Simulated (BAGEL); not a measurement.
# CH6OSSi (SMILES C[SiH](O)S): HF/3-21G (density fitting with qzvpp-jkfit)

What is the vertical ionisation energy of CH6OSSi at HF/3-21G (density fitting with qzvpp-jkfit)? 

The results are computed with BAGEL 1.2.2.

## 1. The system as given

CH6OSSi: 10 atoms, total charge 0, spin state singlet. SMILES: `C[SiH](O)S`. The shape is that of a PBE0-D4/def2-TZVP optimisation. This is one conformer, not always the lowest.

Bond lengths: C1–Si2 1.852 Å, Si2–O3 1.646 Å, Si2–S4 2.141 Å, C1–H5 1.092 Å, C1–H6 1.093 Å, C1–H7 1.092 Å, Si2–H8 1.487 Å, O3–H9 0.959 Å, S4–H10 1.345 Å. Some angles: C1–Si2–O3 105.8°, C1–Si2–S4 113.0°, O3–Si2–S4 112.0°, C1–Si2–H8 112.4°, O3–Si2–H8 111.7°, S4–Si2–H8 102.1°, Si2–C1–H5 110.6°, Si2–C1–H6 110.2°, Si2–C1–H7 110.7°, Si2–O3–H9 116.8°.

## 2. The energy at HF/3-21G (density fitting with qzvpp-jkfit)

job.json

```json
{ "bagel" : [

{
  "title" : "molecule",
  "basis" : "3-21g",
  "df_basis" : "qzvpp-jkfit",
  "angstrom" : true,
  "geometry" : [
    { "atom" : "C", "xyz" : [      -0.953400,       0.912900,      -0.368400 ] },
    { "atom" : "Si", "xyz" : [      -0.031700,      -0.579100,       0.226500 ] },
    { "atom" : "O", "xyz" : [       0.661100,      -0.139100,       1.653400 ] },
    { "atom" : "S", "xyz" : [       1.417200,      -1.286300,      -1.182600 ] },
    { "atom" : "H", "xyz" : [      -1.481700,       0.692300,      -1.297900 ] },
    { "atom" : "H", "xyz" : [      -1.681600,       1.230200,       0.382200 ] },
    { "atom" : "H", "xyz" : [      -0.267500,       1.743800,      -0.548700 ] },
    { "atom" : "H", "xyz" : [      -0.914800,      -1.764500,       0.386800 ] },
    { "atom" : "H", "xyz" : [       1.285100,      -0.756400,       2.039200 ] },
    { "atom" : "H", "xyz" : [       2.050600,      -0.105000,      -1.287800 ] }
  ]
},

{ "title" : "hf" },

{ "title" : "print", "file" : "orbitals.molden", "orbitals" : true }

]}
```

Started as:

```sh
$ BAGEL_NUM_THREADS=1 BAGEL job.json > job.out
```

Log:

```text
* using 1 threads per process

  ===============================================================
  ===============================================================

  *** Geometry ***

  { "atom" : "C", "xyz" : [     -1.801665,      1.725131,     -0.696175 ] },
  { "atom" : "Si", "xyz" : [     -0.059904,     -1.094340,      0.428023 ] },
  { "atom" : "O", "xyz" : [      1.249298,     -0.262861,      3.124473 ] },
  { "atom" : "S", "xyz" : [      2.678120,     -2.430755,     -2.234790 ] },
  { "atom" : "H", "xyz" : [     -2.800007,      1.308257,     -2.452676 ] },
  { "atom" : "H", "xyz" : [     -3.177763,      2.324741,      0.722253 ] },
  { "atom" : "H", "xyz" : [     -0.505502,      3.295304,     -1.036893 ] },
  { "atom" : "H", "xyz" : [     -1.728721,     -3.334422,      0.730946 ] },
  { "atom" : "H", "xyz" : [      2.428487,     -1.429389,      3.853530 ] },
  { "atom" : "H", "xyz" : [      3.875072,     -0.198421,     -2.433589 ] },

  Number of auxiliary basis functions:      516

  Since a DF basis is specified, we compute 2- and 3-index integrals:
    o Being stored without compression. Storage requirement is 0.013 GB

  Number of basis functions:       56
  Number of electrons      :       50

    * METHOD: MOLECULE                             0.21

  *** RHF ***

  === Nuclear Repulsion ===
   225.6422685449

      * DIIS with orbital gradients will be used.

  === RHF iteration (3-21g) ===
      0       -798.48314322          0.02258297           0.05
      1       -798.58612616          0.01204251           0.05
      2       -798.61755193          0.00152857           0.05
      3       -798.61839208          0.00037752           0.05
      4       -798.61845646          0.00007348           0.05
      5       -798.61846083          0.00001741           0.05
      6       -798.61846110          0.00000604           0.05
      7       -798.61846112          0.00000135           0.05
      8       -798.61846112          0.00000059           0.05
      9       -798.61846112          0.00000018           0.05
     10       -798.61846112          0.00000005           0.05
     11       -798.61846112          0.00000002           0.05
     12       -798.61846112          0.00000000           0.05
    * SCF iteration converged.

    * Permanent dipole moment:
           (    0.147353,    -0.340577,    -0.338074) a.u.

    * METHOD: HF                                   0.75

    * METHOD: PRINT                                0.01

  ===============================================================
```

Run time: 1.1 s. Hardware: 1 thread of Arm Neoverse V1, shared host.

## 3. The doublet cation at the same level

job.json

```json
{ "bagel": [

{
  "title": "molecule",
  "basis": "3-21g",
  "df_basis": "qzvpp-jkfit",
  "angstrom": "true",
  "geometry": [
    { "atom": "C", "xyz": [   -0.953400,    0.912900,   -0.368400 ] },
    { "atom": "Si", "xyz": [   -0.031700,   -0.579100,    0.226500 ] },
    { "atom": "O", "xyz": [    0.661100,   -0.139100,    1.653400 ] },
    { "atom": "S", "xyz": [    1.417200,   -1.286300,   -1.182600 ] },
    { "atom": "H", "xyz": [   -1.481700,    0.692300,   -1.297900 ] },
    { "atom": "H", "xyz": [   -1.681600,    1.230200,    0.382200 ] },
    { "atom": "H", "xyz": [   -0.267500,    1.743800,   -0.548700 ] },
    { "atom": "H", "xyz": [   -0.914800,   -1.764500,    0.386800 ] },
    { "atom": "H", "xyz": [    1.285100,   -0.756400,    2.039200 ] },
    { "atom": "H", "xyz": [    2.050600,   -0.105000,   -1.287800 ] }
  ]
},
{
  "title": "uhf",
  "charge": 1,
  "nopen": 1
},
{
  "title": "print",
  "file": "orbitals.molden",
  "orbitals": "true"
}

]}
```

Started as:

```sh
$ BAGEL_NUM_THREADS=1 BAGEL job.json > job.out
```

Log:

```text
* using 1 threads per process

  ===============================================================
  ===============================================================

  *** Geometry ***

  { "atom" : "C", "xyz" : [     -1.801665,      1.725131,     -0.696175 ] },
  { "atom" : "Si", "xyz" : [     -0.059904,     -1.094340,      0.428023 ] },
  { "atom" : "O", "xyz" : [      1.249298,     -0.262861,      3.124473 ] },
  { "atom" : "S", "xyz" : [      2.678120,     -2.430755,     -2.234790 ] },
  { "atom" : "H", "xyz" : [     -2.800007,      1.308257,     -2.452676 ] },
  { "atom" : "H", "xyz" : [     -3.177763,      2.324741,      0.722253 ] },
  { "atom" : "H", "xyz" : [     -0.505502,      3.295304,     -1.036893 ] },
  { "atom" : "H", "xyz" : [     -1.728721,     -3.334422,      0.730946 ] },
  { "atom" : "H", "xyz" : [      2.428487,     -1.429389,      3.853530 ] },
  { "atom" : "H", "xyz" : [      3.875072,     -0.198421,     -2.433589 ] },

  Number of auxiliary basis functions:      516

  Since a DF basis is specified, we compute 2- and 3-index integrals:
    o Being stored without compression. Storage requirement is 0.013 GB

  Number of basis functions:       56
  Number of electrons      :       50

    * METHOD: MOLECULE                             0.22

  *** Open-shell HF ***

  === Nuclear Repulsion ===
   225.6422685449

      * DIIS with orbital gradients will be used.

  === UHF iteration (3-21g) ===
      0       -798.10974379          0.04553107           0.10
      1       -798.22752032          0.02779133           0.09
      2       -798.25722531          0.01868077           0.09
      3       -798.27572379          0.00134193           0.09
      4       -798.27649653          0.00054560           0.09
      5       -798.27666981          0.00026256           0.09
      6       -798.27675046          0.00012455           0.09
      7       -798.27677327          0.00008672           0.09
      8       -798.27678455          0.00006428           0.09
      9       -798.27679240          0.00004298           0.09
     10       -798.27679624          0.00002519           0.09
     11       -798.27679755          0.00001388           0.09
     12       -798.27679799          0.00000680           0.09
     13       -798.27679807          0.00000298           0.09
     14       -798.27679808          0.00000161           0.09
     15       -798.27679808          0.00000090           0.09
     16       -798.27679808          0.00000061           0.09
     17       -798.27679808          0.00000048           0.09
     18       -798.27679808          0.00000036           0.09
     19       -798.27679808          0.00000025           0.09
     20       -798.27679808          0.00000017           0.09
     21       -798.27679808          0.00000010           0.09
     22       -798.27679808          0.00000005           0.09
     23       -798.27679808          0.00000002           0.09
     24       -798.27679808          0.00000002           0.09
     25       -798.27679808          0.00000001           0.09
    * SCF iteration converged.

    * S^2 (UHF) is 0.7554

    * Permanent dipole moment:
           (   -0.992224,     0.475791,     0.959556) a.u.

    * METHOD: UHF                                  2.55

    * METHOD: PRINT                                0.01

  ===============================================================
```

It took 2.9 s on 1 thread of Arm Neoverse V1, shared host.

## 4. Results

At HF/3-21G (density fitting with qzvpp-jkfit):

| quantity | value |
| --- | --- |
| singlet CH6OSSi: total energy | -798.61846 Eh |
| singlet CH6OSSi: dipole moment | 1.28 D |
| singlet CH6OSSi: HOMO energy | -10.60 eV |
| singlet CH6OSSi: LUMO energy | 4.78 eV |
| singlet CH6OSSi: HOMO–LUMO gap | 15.38 eV |
| doublet cation: total energy | -798.27680 Eh |
| doublet cation: ⟨S²⟩ | 0.755 |
| vertical ionisation energy (to the doublet cation) | 9.297 eV |

In words: Removing an electron at fixed nuclei costs 9.30 eV (214 kcal/mol). −ε(HOMO) before ionisation, 10.60 eV, is 1.31 eV above this ionisation energy.
